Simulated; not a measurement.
# NiI2: the cost of one run

Program: an electronic-structure code. Level of theory: DFT PBE, scalar-relativistic, plane waves, PAW. These are calculated values, not measurements.

The COD entry's cell or inner coordinates are ideal or old and differ from later refinements, so a difference from it is no clean test against experiment.

## 1. Starting point

The structure is trigonal, space group R-3m (No. 166). Conventional cell: a = 3.922 Å, b = 3.922 Å, c = 19.808 Å, α = 90.00°, β = 90.00°, γ = 120.00°. Around Ni (site symmetry -3m) lie 6 I at 2.74 Å. I (site symmetry 3m) is surrounded by 3 Ni at 2.74 Å.

As a file:

```cif
data_structure
_symmetry_space_group_name_H-M 'P 1'
_symmetry_Int_Tables_number 1
_cell_length_a 6.9802
_cell_length_b 6.9802
_cell_length_c 6.9802
_cell_angle_alpha 32.633
_cell_angle_beta 32.633
_cell_angle_gamma 32.633
_cell_volume 87.96
loop_
_atom_site_label
_atom_site_type_symbol
_atom_site_fract_x
_atom_site_fract_y
_atom_site_fract_z
_atom_site_occupancy
Ni1 Ni 0.00000 0.00000 0.00000 1
I1 I 0.25500 0.25500 0.25500 1
I2 I 0.74500 0.74500 0.74500 1
```

The structure rests on an entry of the Crystallography Open Database; cell or positions may have been set otherwise for this series.

## 2. Single point: NiI2

input.yaml reads:

```yaml
crystal:
  lattice:
    - [1.961, 1.1321838779, 6.6026666667]
    - [-1.961, 1.1321838779, 6.6026666667]
    - [0.0, -2.2643677558, 6.6026666667]
  atoms:
    - { symbol: Ni, position: [0.0, 0.0, 0.0], spin: 2.0, spin_axis: [1.0, 0.0, 0.0] }
    - { symbol: I, position: [0.255, 0.255, 0.255] }
    - { symbol: I, position: [0.745, 0.745, 0.745] }
scf:
  occupations: { method: gaussian, width: 0.02 }
output:
  populations: true
hamiltonian:
  xc: pbe
magnetization:
  noncollinear: true
  spin_spiral: { q: [0.55, 0.5, 0.45] }
kpoints:
  mp_grid: { grid: [9, 9, 9] }
```

Launch:

```sh
$ dft run input.yaml --threads 4 --pin off --max-ram 10240MiB --backend cpu --events-out ev --progress --plain --runs-dir out
```

What time and memory should one allow on 4 threads of Intel Xeon Platinum 8375C at 2.90GHz (Ice Lake), shared host?

About 4.3 min, with a peak of 3 GiB.
